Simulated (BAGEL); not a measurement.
# C2H3OSe+ (SMILES C[Se]C#[O+]) at HF/6-31G(d) (density fitting with qzvpp-jkfit, spherical functions)

Aim: the vertical singlet–triplet gap of C2H3OSe+ at HF/6-31G* (density fitting with qzvpp-jkfit, spherical functions), from 2 runs. 

The calculation is run with BAGEL 1.2.2.

10 further runs of the same task are left out: 8 that didn't finish, 2 set aside as unsound or not needed.

## 1. The system as given

C2H3OSe+: 7 atoms, total charge +1, spin state singlet. As SMILES, `C[Se]C#[O+]`. Geometry: a GFN2-xTB relaxation, a rough one for these elements and not checked as a minimum.

Bond lengths: C1–Se2 1.976 Å, Se2–C3 1.734 Å, C3–O4 1.131 Å, C1–H5 1.087 Å, C1–H6 1.089 Å, C1–H7 1.087 Å. Angles: C1–Se2–C3 97.5°, Se2–C3–O4 176.1°, Se2–C1–H5 109.9°, Se2–C1–H6 105.3°, Se2–C1–H7 109.9°, H5–C1–H6 109.9°, H5–C1–H7 111.8°, H6–C1–H7 109.9°.

## 2. The energy at HF/6-31G(d) (density fitting with qzvpp-jkfit, spherical functions)

calc.json

```json
{ "bagel": [

{
  "title": "molecule",
  "basis": "6-31gs.json",
  "df_basis": "qzvpp-jkfit",
  "angstrom": "true",
  "geometry": [
    { "atom": "C", "xyz": [   -0.746960,    0.644250,   -0.263270 ] },
    { "atom": "Se", "xyz": [    0.767110,    0.469110,    0.994190 ] },
    { "atom": "C", "xyz": [    1.309000,   -1.096130,    0.481300 ] },
    { "atom": "O", "xyz": [    1.716150,   -2.113730,    0.201210 ] },
    { "atom": "H", "xyz": [   -0.381300,    0.624170,   -1.287190 ] },
    { "atom": "H", "xyz": [   -1.189880,    1.615540,   -0.046720 ] },
    { "atom": "H", "xyz": [   -1.474120,   -0.143200,   -0.079520 ] }
  ]
},
{ "title": "hf", "charge": 1 },
{ "title": "print", "file": "orbitals.molden", "orbitals": "true" }

]}
```

The basis set 6-31G* is read from a file made from the Basis Set Exchange's data (not shown).

Run with:

```sh
$ BAGEL_NUM_THREADS=1 BAGEL calc.json > calc.out
```

Log:

```text
* using 1 threads per process

  ===============================================================
  ===============================================================

  *** Geometry ***

  { "atom" : "C", "xyz" : [     -1.411550,      1.217456,     -0.497508 ] },
  { "atom" : "Se", "xyz" : [      1.449628,      0.886489,      1.878747 ] },
  { "atom" : "C", "xyz" : [      2.473651,     -2.071385,      0.909525 ] },
  { "atom" : "O", "xyz" : [      3.243053,     -3.994371,      0.380232 ] },
  { "atom" : "H", "xyz" : [     -0.720553,      1.179510,     -2.432437 ] },
  { "atom" : "H", "xyz" : [     -2.248547,      3.052928,     -0.088288 ] },
  { "atom" : "H", "xyz" : [     -2.785683,     -0.270609,     -0.150271 ] },

  Number of auxiliary basis functions:      547

  Since a DF basis is specified, we compute 2- and 3-index integrals:
    o Being stored without compression. Storage requirement is 0.028 GB

  Number of basis functions:       80
  Number of electrons      :       57

    * METHOD: MOLECULE                             0.50

  *** RHF ***

  === Nuclear Repulsion ===
   240.2734246151

      * DIIS with orbital gradients will be used.

  === RHF iteration (6-31gs.json) ===
      0      -2551.42098029          0.01889005           0.14
      1      -2551.47069566          0.01756491           0.11
      2      -2551.57830514          0.00171926           0.14
      3      -2551.58038304          0.00057902           0.12
      4      -2551.58057029          0.00015663           0.11
      5      -2551.58059606          0.00005970           0.11
      6      -2551.58060132          0.00002188           0.13
      7      -2551.58060214          0.00000908           0.11
      8      -2551.58060231          0.00000336           0.11
      9      -2551.58060233          0.00000132           0.13
     10      -2551.58060233          0.00000049           0.11
     11      -2551.58060233          0.00000019           0.13
     12      -2551.58060233          0.00000009           0.11
     13      -2551.58060233          0.00000004           0.10
     14      -2551.58060233          0.00000002           0.14
     15      -2551.58060233          0.00000001           0.12
    * SCF iteration converged.

    * Permanent dipole moment:
           (    0.624042,    -0.182204,     0.449527) a.u.

    * METHOD: HF                                   2.36

    * METHOD: PRINT                                0.03

  ===============================================================
```

It took 3.3 s on 1 thread of Intel Xeon Platinum 8259CL at 2.50GHz (Skylake/Cascade Lake), shared host; peak memory 0.14 GiB.

## 3. The triplet, same level

hf.json

```json
{ "bagel": [

{
  "title": "molecule",
  "basis": "6-31gs.json",
  "df_basis": "qzvpp-jkfit",
  "angstrom": true,
  "geometry": [
    { "atom": "C", "xyz": [      -0.746960,       0.644250,      -0.263270 ] },
    { "atom": "Se", "xyz": [       0.767110,       0.469110,       0.994190 ] },
    { "atom": "C", "xyz": [       1.309000,      -1.096130,       0.481300 ] },
    { "atom": "O", "xyz": [       1.716150,      -2.113730,       0.201210 ] },
    { "atom": "H", "xyz": [      -0.381300,       0.624170,      -1.287190 ] },
    { "atom": "H", "xyz": [      -1.189880,       1.615540,      -0.046720 ] },
    { "atom": "H", "xyz": [      -1.474120,      -0.143200,      -0.079520 ] }
  ]
},

{ "title": "uhf", "charge": 1, "nopen": 2 },

{ "title": "print", "file": "orbitals.molden", "orbitals": true }

]}
```

The basis set 6-31G* is read from a file made from the Basis Set Exchange's data (not shown).

Run with:

```sh
$ BAGEL_NUM_THREADS=1 BAGEL hf.json > hf.out
```

Log:

```text
* using 1 threads per process

  ===============================================================
  ===============================================================

  *** Geometry ***

  { "atom" : "C", "xyz" : [     -1.411550,      1.217456,     -0.497508 ] },
  { "atom" : "Se", "xyz" : [      1.449628,      0.886489,      1.878747 ] },
  { "atom" : "C", "xyz" : [      2.473651,     -2.071385,      0.909525 ] },
  { "atom" : "O", "xyz" : [      3.243053,     -3.994371,      0.380232 ] },
  { "atom" : "H", "xyz" : [     -0.720553,      1.179510,     -2.432437 ] },
  { "atom" : "H", "xyz" : [     -2.248547,      3.052928,     -0.088288 ] },
  { "atom" : "H", "xyz" : [     -2.785683,     -0.270609,     -0.150271 ] },

  Number of auxiliary basis functions:      547

  Since a DF basis is specified, we compute 2- and 3-index integrals:
    o Being stored without compression. Storage requirement is 0.028 GB

  Number of basis functions:       80
  Number of electrons      :       57

    * METHOD: MOLECULE                             0.48

  *** Open-shell HF ***

  === Nuclear Repulsion ===
   240.2734246151

      * DIIS with orbital gradients will be used.

  === UHF iteration (6-31gs.json) ===
      0      -2551.24823218          0.03563681           0.23
      1      -2551.32607416          0.03279244           0.25
      2      -2551.36255521          0.02802527           0.23
      3      -2551.44501832          0.00186167           0.22
      4      -2551.44892666          0.00101745           0.23
      5      -2551.45052233          0.00058759           0.22
      6      -2551.45148373          0.00034041           0.23
      7      -2551.45187964          0.00017368           0.21
      8      -2551.45207450          0.00011824           0.21
      9      -2551.45220422          0.00008835           0.21
     10      -2551.45227888          0.00007070           0.21
     11      -2551.45234410          0.00005626           0.22
     12      -2551.45238819          0.00003763           0.22
     13      -2551.45240552          0.00002226           0.21
     14      -2551.45241021          0.00001372           0.21
     15      -2551.45241205          0.00000850           0.21
     16      -2551.45241290          0.00000511           0.21
     17      -2551.45241311          0.00000355           0.21
     18      -2551.45241322          0.00000298           0.22
     19      -2551.45241330          0.00000227           0.22
     20      -2551.45241336          0.00000159           0.21
     21      -2551.45241337          0.00000078           0.21
     22      -2551.45241338          0.00000053           0.22
     23      -2551.45241338          0.00000040           0.22
     24      -2551.45241338          0.00000028           0.22
     25      -2551.45241338          0.00000023           0.22
     26      -2551.45241338          0.00000016           0.30
     27      -2551.45241338          0.00000013           0.27
     28      -2551.45241338          0.00000010           0.22
     29      -2551.45241338          0.00000006           0.21
     30      -2551.45241338          0.00000004           0.22
     31      -2551.45241338          0.00000002           0.21
     32      -2551.45241338          0.00000001           0.23
     33      -2551.45241338          0.00000001           0.21
     34      -2551.45241338          0.00000001           0.21
    * SCF iteration converged.

    * S^2 (UHF) is 2.0782

    * Permanent dipole moment:
           (    0.791758,    -1.026233,     0.060603) a.u.

    * METHOD: UHF                                  8.16

    * METHOD: PRINT                                0.01

  ===============================================================
```

Run time: 9 s. Hardware: 1 thread of Intel Xeon Platinum 8259CL at 2.50GHz (Skylake/Cascade Lake), shared host; peak memory 0.14 GiB.

## 4. Outcome

At HF/6-31G* (density fitting with qzvpp-jkfit, spherical functions):

| quantity | value |
| --- | --- |
| singlet: total energy | -2551.58060 Eh |
| singlet: HOMO energy | -16.81 eV |
| singlet: LUMO energy | -4.39 eV |
| singlet: HOMO–LUMO gap | 12.43 eV |
| triplet: total energy | -2551.45241 Eh |
| triplet: ⟨S²⟩ | 2.078 |
| vertical energy of the triplet above the singlet | 3.488 eV |

**Reading.** At this shape the triplet lies 3.49 eV (337 kJ/mol) above the singlet.
